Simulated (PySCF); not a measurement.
# propylene carbonate (C4H6O3): runs on many settings

Aim: see how propylene carbonate (C4H6O3) (`C[C@H]1COC(=O)O1`) answers to the choice of functional, basis, grid and SCF options.

The runs use PySCF 2.14.0, with density-fitted response routines of our own; the level of theory stands in each step. All values are computed, except where a source is named. Atoms are numbered from 0 throughout.

### 1 Starting geometry

13 atoms, charge 0, multiplicity 1; geometry from: GFN2-xTB.

Bonds of the start (Å): C0–C1 1.52, C1–C2 1.55, C2–O3 1.41, O3–C4 1.35, C4–O5 1.18, C4–O6 1.34, O6–C1 1.42, C0–H7 1.09, C0–H8 1.09, C0–H9 1.09, C1–H10 1.10, C2–H11 1.09, C2–H12 1.09.

### 2 Spin-spin couplings: KT3/def2-SVPD

Job settings and geometry (Å):

```
{"job": {"kind": "j", "xc": "KT3", "basis": "def2-SVPD"}, "charge": 0, "multiplicity": 1}
C      1.505616     0.282334     0.523263
C      0.402380     0.034268    -0.496538
C     -0.575001    -1.089993    -0.084808
O     -1.800145    -0.420787     0.134073
C     -1.687816     0.882372    -0.181696
O     -2.572782     1.666998    -0.109538
O     -0.444970     1.171876    -0.593757
H      2.160794    -0.582638     0.573694
H      2.085204     1.152481     0.228153
H      1.076950     0.468469     1.505304
H      0.833837    -0.140711    -1.488190
H     -0.715778    -1.839056    -0.869347
H     -0.272676    -1.585128     0.841659
```

With the program's defaults for keys left out, this is: KT3/def2-SVPD indirect spin-spin coupling, non-relativistic, gas phase.

Run with:

```sh
OMP_NUM_THREADS=1 python probes_run.py task.json out
```

One launch serves the whole session: the jobs run in the order shown.

Standard output:

```text
coarse grid: 11328 points
cycle   1  E = -386.5875661658  dE =  1.202e+00  |g| = 1.121e+00  |ddm| = 5.657e+00
cycle   2  E = -385.6280965598  dE =  9.595e-01  |g| = 2.406e+00  |ddm| = 4.544e+00
cycle   3  E = -386.7721150022  dE = -1.144e+00  |g| = 5.310e-01  |ddm| = 3.589e+00
cycle   4  E = -386.8298383210  dE = -5.772e-02  |g| = 1.416e-01  |ddm| = 6.524e-01
cycle   5  E = -386.8330812971  dE = -3.243e-03  |g| = 4.716e-02  |ddm| = 1.990e-01
cycle   6  E = -386.8336160369  dE = -5.347e-04  |g| = 1.192e-02  |ddm| = 7.451e-02
cycle   7  E = -386.8336453410  dE = -2.930e-05  |g| = 3.339e-03  |ddm| = 1.947e-02
cycle   8  E = -386.8336475401  dE = -2.199e-06  |g| = 1.396e-03  |ddm| = 5.728e-03
final grid: 110688 points
cycle   9  E = -386.9348565469  dE = -1.503e-04  |g| = 2.329e-02  |ddm| = 3.434e-01
cycle  10  E = -386.9346626596  dE =  1.939e-04  |g| = 3.941e-02  |ddm| = 6.952e-02
cycle  11  E = -386.9349516365  dE = -2.890e-04  |g| = 4.178e-03  |ddm| = 4.731e-02
cycle  12  E = -386.9349549608  dE = -3.324e-06  |g| = 1.691e-03  |ddm| = 5.758e-03
cycle  13  E = -386.9349555033  dE = -5.426e-07  |g| = 4.007e-04  |ddm| = 1.969e-03
cycle  14  E = -386.9349555385  dE = -3.515e-08  |g| = 9.553e-05  |ddm| = 6.549e-04
cycle  15  E = -386.9349555399  dE = -1.414e-09  |g| = 5.510e-05  |ddm| = 1.783e-04
cycle  16  E = -386.9349555405  dE = -5.912e-10  |g| = 7.085e-06  |ddm| = 7.192e-05
converged SCF energy = -386.9349555405

Indirect spin-spin couplings (Hz)
  i      j    bonds     total        FC       PSO       DSO        SD
  0 C    1 C    1     72.761    73.246    -0.732     0.247         -
  0 C    2 C    2     -0.032     0.066    -0.127     0.029         -
  0 C    3 O    3      0.058     0.033    -0.001     0.025         -
  0 C    4 C    3      1.010     1.007     0.031    -0.028         -
  0 C    5 O    4     -0.204    -0.248     0.001     0.043         -
  0 C    6 O    2     -8.027    -8.137     0.128    -0.018         -
  0 C    7 H    1    163.601   162.029     0.869     0.703         -
  0 C    8 H    1    167.916   166.419     0.794     0.702         -
  0 C    9 H    1    165.941   164.422     0.765     0.754         -
  0 C   10 H    2     -1.061    -0.910    -0.023    -0.129         -
  0 C   11 H    3      6.578     6.697     0.205    -0.324         -
  0 C   12 H    3      7.468     7.378    -0.113     0.202         -
  1 C    2 C    1     57.851    57.728    -0.179     0.302         -
  1 C    3 O    2     -1.383    -1.611     0.248    -0.019         -
  1 C    4 C    2      0.333     0.525    -0.241     0.049         -
  1 C    5 O    3      0.097    -0.179     0.204     0.072         -
  1 C    6 O    1     27.025    27.311    -0.111    -0.174         -
  1 C    7 H    2     -2.489    -2.534     0.035     0.010         -
  1 C    8 H    2     -9.169    -9.072    -0.095    -0.002         -
  1 C    9 H    2    -10.555   -10.471    -0.097     0.012         -
  1 C   10 H    1    203.237   202.311    -0.302     1.228         -
  1 C   11 H    2     -2.993    -2.935    -0.070     0.012         -
  1 C   12 H    2     -5.128    -5.148    -0.008     0.027         -
  2 C    3 O    1     26.759    27.304    -0.389    -0.156         -
  2 C    4 C    2     -0.020     0.173    -0.230     0.037         -
  2 C    5 O    3     -0.041    -0.307     0.189     0.077         -
  2 C    6 O    2     -0.693    -0.928     0.251    -0.016         -
  2 C    7 H    3      1.793     1.759    -0.047     0.081         -
  2 C    8 H    3     14.131    14.266     0.252    -0.386         -
  2 C    9 H    3      4.194     4.222    -0.157     0.130         -
  2 C   10 H    2     -2.682    -2.623    -0.058    -0.001         -
  2 C   11 H    1    200.151   199.284    -0.178     1.045         -
  2 C   12 H    1    199.715   198.873    -0.234     1.076         -
  3 O    4 C    1     31.613    27.633     4.200    -0.220         -
  3 O   10 H    3     -0.052    -0.160    -0.097     0.205         -
  3 O   11 H    2     -8.232    -7.901    -0.365     0.034         -
  3 O   12 H    2     -8.598    -8.218    -0.403     0.022         -
  4 C    5 O    1      3.218    -3.369     6.741    -0.154         -
  4 C    6 O    1     31.149    27.147     4.226    -0.223         -
  4 C    8 H    4     -0.518    -0.467     0.172    -0.223         -
  4 C   10 H    3      4.362     4.549     0.132    -0.319         -
  4 C   11 H    3      2.429     2.613     0.095    -0.280         -
  4 C   12 H    3      4.816     5.006     0.139    -0.329         -
  5 O    7 H    5     -0.247    -0.335    -0.112     0.199         -
  5 O   10 H    4     -0.312    -0.492    -0.078     0.258         -
  5 O   11 H    4     -0.319    -0.499    -0.074     0.254         -
  5 O   12 H    4     -0.306    -0.483    -0.083     0.260         -
  6 O    7 H    3    -11.764   -11.960    -0.028     0.225         -
  6 O    8 H    3     -1.716    -1.571    -0.063    -0.082         -
  6 O    9 H    3     -2.027    -2.004     0.032    -0.055         -
  6 O   10 H    2     -9.864    -9.600    -0.250    -0.013         -
  6 O   11 H    3     -0.019    -0.082    -0.112     0.175         -
  6 O   12 H    3      0.068    -0.028    -0.119     0.215         -
  7 H    8 H    2    -16.694   -16.187     2.126    -2.633         -
  7 H    9 H    2    -16.225   -15.751     2.044    -2.518         -
  7 H   10 H    3      1.738     1.758     0.256    -0.276         -
  7 H   11 H    4     -0.445    -0.299     0.385    -0.531         -
  8 H    9 H    2    -16.341   -15.897     1.964    -2.408         -
  8 H   10 H    3      2.982     3.024     0.226    -0.268         -
  8 H   11 H    4      0.264     0.722     1.224    -1.682         -
  9 H   10 H    3     10.831    11.681     1.891    -2.741         -
  9 H   11 H    4     -0.543    -0.086     1.137    -1.593         -
 10 H   11 H    3      7.600     7.338    -0.384     0.645         -
 10 H   12 H    3      3.705     4.297     1.306    -1.899         -
 11 H   12 H    2    -11.794   -11.313     1.567    -2.049         -
```

Wall time 43 s (1 thread of Intel Xeon Platinum 8259CL at 2.50GHz, shared host); peak memory 0.58 GiB.

The basis is not made for couplings: without tight functions at the nuclei these values are rough.

Couplings of 1 Hz or more over one to four bonds, nine at most for each number, with means over like pairs (isotopes 13C, 1H, 17O):

```csv
pair,bonds,J (Hz),Fermi contact (Hz),dihedral (°)
C1–H10,1,203.2,202.3,–
C2–H11,1,200.2,199.3,–
C2–H12,1,199.7,198.9,–
C0–H7,1,165.8,164.3,–
C0–C1,1,72.8,73.2,–
C1–C2,1,57.9,57.7,–
O3–C4,1,31.6,27.6,–
C4–O6,1,31.1,27.1,–
C1–O6,1,27.0,27.3,–
H7–H8,2,-16.4,-15.9,–
H11–H12,2,-11.8,-11.3,–
O6–H10,2,-9.9,-9.6,–
O3–H12,2,-8.6,-8.2,–
O3–H11,2,-8.2,-7.9,–
C0–O6,2,-8.0,-8.1,–
C1–H7,2,-7.4,-7.4,–
C1–H12,2,-5.1,-5.1,–
C1–H11,2,-3.0,-2.9,–
H10–H11,3,7.6,7.3,-3
C0–H12,3,7.5,7.4,-5
C2–H7,3,6.7,6.7,–
C0–H11,3,6.6,6.7,-129
H7–H10,3,5.2,5.5,–
O6–H7,3,-5.2,-5.2,–
C4–H12,3,4.8,5.0,124
C4–H10,3,4.4,4.5,124
H10–H12,3,3.7,4.3,121
```

Means hide unlike values in this fixed geometry: C1–H7 from -10.6 to -2.5 Hz; C2–H7 from 1.8 to 14.1 Hz; H7–H10 from 1.7 to 10.8 Hz. They hold only if the pairs exchange fast.

The spin-dipole term was not solved, so all couplings lack that part.

The response was solved for the nuclei of C, H alone, so couplings that need other nuclei can be missing.

Quadrupole couplings from the field gradients of the same density:

```csv
atom,isotope,eQq/h (MHz),η
O3,17O,-9.718,0.69
O6,17O,-9.486,0.68
O5,17O,8.011,0.24
```

### 3 NMR shieldings: CAM-B3LYP/pcSseg-1

The job, as its differences from that of step 2:

```diff
@@ -1,2 +1,2 @@
-{"job": {"kind": "j", "xc": "KT3", "basis": "def2-SVPD"}, "charge": 0, "multiplicity": 1}
+{"job": {"kind": "nmr", "xc": "CAM-B3LYP", "basis": "pcSseg-1", "pop": false, "scf": {"level_shift": 0.9, "max_cycle": 57}}, "charge": 0, "multiplicity": 1}
 C      1.505616     0.282334     0.523263
```

Level: GIAO CAM-B3LYP/pcSseg-1 NMR shielding, non-relativistic, gas phase.

Standard output:

```text
final grid: 110688 points
cycle   1  E = -381.0766014807  dE =  1.805e+00  |g| = 1.441e+00  |ddm| = 3.043e+00
cycle   2  E = -381.4834804878  dE = -4.069e-01  |g| = 5.174e-01  |ddm| = 8.586e-01
cycle   3  E = -381.5225371745  dE = -3.906e-02  |g| = 1.970e-01  |ddm| = 2.524e-01
cycle   4  E = -381.5309170459  dE = -8.380e-03  |g| = 8.156e-02  |ddm| = 1.337e-01
cycle   5  E = -381.5329242073  dE = -2.007e-03  |g| = 3.346e-02  |ddm| = 7.394e-02
cycle   6  E = -381.5334456015  dE = -5.214e-04  |g| = 1.849e-02  |ddm| = 4.254e-02
cycle   7  E = -381.5336245378  dE = -1.789e-04  |g| = 1.074e-02  |ddm| = 2.647e-02
cycle   8  E = -381.5336940291  dE = -6.949e-05  |g| = 6.453e-03  |ddm| = 1.754e-02
cycle   9  E = -381.5337206813  dE = -2.665e-05  |g| = 4.087e-03  |ddm| = 1.114e-02
cycle  10  E = -381.5337311106  dE = -1.043e-05  |g| = 2.597e-03  |ddm| = 6.998e-03
cycle  11  E = -381.5337351781  dE = -4.067e-06  |g| = 1.724e-03  |ddm| = 4.379e-03
cycle  12  E = -381.5337368160  dE = -1.638e-06  |g| = 1.151e-03  |ddm| = 2.760e-03
cycle  13  E = -381.5337374756  dE = -6.596e-07  |g| = 7.695e-04  |ddm| = 1.715e-03
cycle  14  E = -381.5337377529  dE = -2.773e-07  |g| = 4.810e-04  |ddm| = 1.089e-03
cycle  15  E = -381.5337378600  dE = -1.072e-07  |g| = 3.222e-04  |ddm| = 6.766e-04
cycle  16  E = -381.5337379034  dE = -4.330e-08  |g| = 2.223e-04  |ddm| = 4.217e-04
cycle  17  E = -381.5337379223  dE = -1.896e-08  |g| = 1.473e-04  |ddm| = 2.728e-04
cycle  18  E = -381.5337379303  dE = -7.945e-09  |g| = 9.823e-05  |ddm| = 1.743e-04
cycle  19  E = -381.5337379336  dE = -3.359e-09  |g| = 6.587e-05  |ddm| = 1.116e-04
cycle  20  E = -381.5337379351  dE = -1.439e-09  |g| = 4.422e-05  |ddm| = 7.204e-05
cycle  21  E = -381.5337379357  dE = -6.187e-10  |g| = 2.961e-05  |ddm| = 4.654e-05
level shift removed, Fock matrix diagonalised once more
converged SCF energy = -381.5337379357

GIAO shielding tensors (ppm)
atom      isotropic    diamagn.    paramagn.     s11        s22        s33       span
  0 C      159.885     246.950     -87.065    145.295    152.641    181.720     36.425
  1 C      110.417     247.062    -136.644     78.890     95.144    157.217     78.327
  2 C      111.805     247.669    -135.864     84.909     99.340    151.167     66.257
  3 O      192.493     397.975    -205.483     53.534    195.459    328.485    274.951
  4 C       22.607     247.713    -225.106    -69.966     22.120    115.665    185.631
  5 O       31.447     396.987    -365.539   -133.114    -86.069    313.525    446.639
  6 O      169.249     400.978    -231.729     49.409    188.022    270.316    220.907
  7 H       30.759      29.676       1.083     27.062     28.069     37.146     10.084
  8 H       29.913      29.008       0.905     25.769     27.755     36.215     10.446
  9 H       30.464      30.498      -0.034     26.915     29.273     35.205      8.291
 10 H       27.143      30.732      -3.589     23.830     25.867     31.732      7.902
 11 H       27.215      29.560      -2.345     23.495     25.962     32.188      8.694
 12 H       27.793      30.586      -2.793     24.317     27.295     31.767      7.450
```

Wall time 40 s (1 thread of Intel Xeon Platinum 8259CL at 2.50GHz, shared host); peak memory 0.77 GiB.

Despite a large level shift, the SCF converged in 21 cycles.

Shifts follow as δ = σ(reference) − σ, with reference shieldings (ppm) from runs at the same level and on the same kind of geometry: ¹H TMS 31.78, ¹³C TMS 185.1, ¹⁷O H2O 340.2. The references are single molecules in the gas phase, so shifts against H2O, NH3, PH3, H3PO4 or CFCl3 are not on the usual liquid scales and can be off by tens of ppm. Atoms listed in one row are averaged.

```csv
atoms,environment,σ (ppm),δ (ppm)
C4,carbonate carbon,22.6,162.5
C1,sp3 CH bonded to O,110.4,74.7
C2,sp3 CH2 bonded to O,111.8,73.3
C0,methyl carbon,159.9,25.2
H10,hydrogen on an sp3 CH bonded to O,27.14,4.63
H11,hydrogen on an sp3 CH2 bonded to O,27.22,4.56
H12,hydrogen on an sp3 CH2 bonded to O,27.79,3.99
"H7, H8, H9",hydrogen on a methyl carbon,30.38,1.40
O5,carbonate carbonyl oxygen,31.4,308.7
O6,carbonate alkoxy oxygen,169.2,170.9
O3,carbonate alkoxy oxygen,192.5,147.7
```

Ring of atoms C1, C2, O3, C4, O6: NICS(0) -7.7, NICS(1) -2.6, NICS(1)zz -5.0 ppm (means of both faces). The ring holds saturated atoms, so no π current runs round it: these values come from its σ bonds, any local π bonds and neighbouring rings, and say nothing of aromaticity.

### 4 Nuclear shieldings: wB97X-D/pcSseg-1

The job, as its differences from that of step 3:

```diff
@@ -1,2 +1,2 @@
-{"job": {"kind": "nmr", "xc": "CAM-B3LYP", "basis": "pcSseg-1", "pop": false, "scf": {"level_shift": 0.9, "max_cycle": 57}}, "charge": 0, "multiplicity": 1}
+{"job": {"kind": "nmr", "xc": "wB97X-D", "basis": "pcSseg-1", "pop": true, "scf": {"level_shift": 0.3, "aux": "def2-universal-jkfit"}}, "charge": 0, "multiplicity": 1}
 C      1.505616     0.282334     0.523263
```

With the program's defaults for keys left out, this is: GIAO wB97X-D/pcSseg-1 NMR shielding, non-relativistic, gas phase.

Standard output:

```text
final grid: 110688 points
cycle   1  E = -381.2566094455  dE =  1.688e+00  |g| = 1.217e+00  |ddm| = 3.082e+00
cycle   2  E = -381.4213543427  dE = -1.647e-01  |g| = 9.571e-01  |ddm| = 1.059e+00
cycle   3  E = -381.5531025915  dE = -1.317e-01  |g| = 1.992e-01  |ddm| = 3.392e-01
cycle   4  E = -381.5600111182  dE = -6.909e-03  |g| = 5.298e-02  |ddm| = 1.070e-01
cycle   5  E = -381.5605825286  dE = -5.714e-04  |g| = 1.110e-02  |ddm| = 4.096e-02
cycle   6  E = -381.5606246492  dE = -4.212e-05  |g| = 4.225e-03  |ddm| = 1.614e-02
cycle   7  E = -381.5606326345  dE = -7.985e-06  |g| = 1.397e-03  |ddm| = 7.456e-03
cycle   8  E = -381.5606341933  dE = -1.559e-06  |g| = 6.408e-04  |ddm| = 3.904e-03
cycle   9  E = -381.5606344976  dE = -3.044e-07  |g| = 2.674e-04  |ddm| = 1.730e-03
cycle  10  E = -381.5606345529  dE = -5.523e-08  |g| = 1.011e-04  |ddm| = 7.325e-04
cycle  11  E = -381.5606345618  dE = -8.879e-09  |g| = 4.529e-05  |ddm| = 2.874e-04
cycle  12  E = -381.5606345633  dE = -1.594e-09  |g| = 1.631e-05  |ddm| = 1.155e-04
cycle  13  E = -381.5606345636  dE = -2.765e-10  |g| = 6.747e-06  |ddm| = 4.797e-05
level shift removed, Fock matrix diagonalised once more
converged SCF energy = -381.5606345636

GIAO shielding tensors (ppm)
atom      isotropic    diamagn.    paramagn.     s11        s22        s33       span
  0 C      162.092     247.883     -85.791    148.087    155.162    183.027     34.940
  1 C      113.534     247.843    -134.309     82.134     98.755    159.713     77.579
  2 C      114.721     248.130    -133.409     88.048    102.840    153.275     65.227
  3 O      192.483     397.395    -204.912     55.367    195.594    326.488    271.121
  4 C       27.137     247.977    -220.840    -63.048     25.890    118.569    181.618
  5 O       37.692     396.587    -358.895   -125.879    -75.240    314.196    440.075
  6 O      170.269     400.482    -230.213     51.076    188.296    271.436    220.360
  7 H       30.820      29.766       1.054     27.065     28.084     37.311     10.246
  8 H       29.968      29.091       0.877     25.765     27.778     36.361     10.596
  9 H       30.507      30.514      -0.007     26.897     29.299     35.326      8.428
 10 H       27.238      30.843      -3.605     23.917     25.931     31.867      7.949
 11 H       27.313      29.614      -2.301     23.554     26.017     32.370      8.816
 12 H       27.875      30.579      -2.704     24.345     27.346     31.935      7.590
```

Run time: 30 s. Hardware: 1 thread of Intel Xeon Platinum 8259CL at 2.50GHz, shared host; peak memory 0.82 GiB.

In short: δ C4 159.9, C1 73.5, C2 72.4, C0 25.0, H10 4.59, H11 4.52 ppm.

(Part 1 of 2 ends here.)
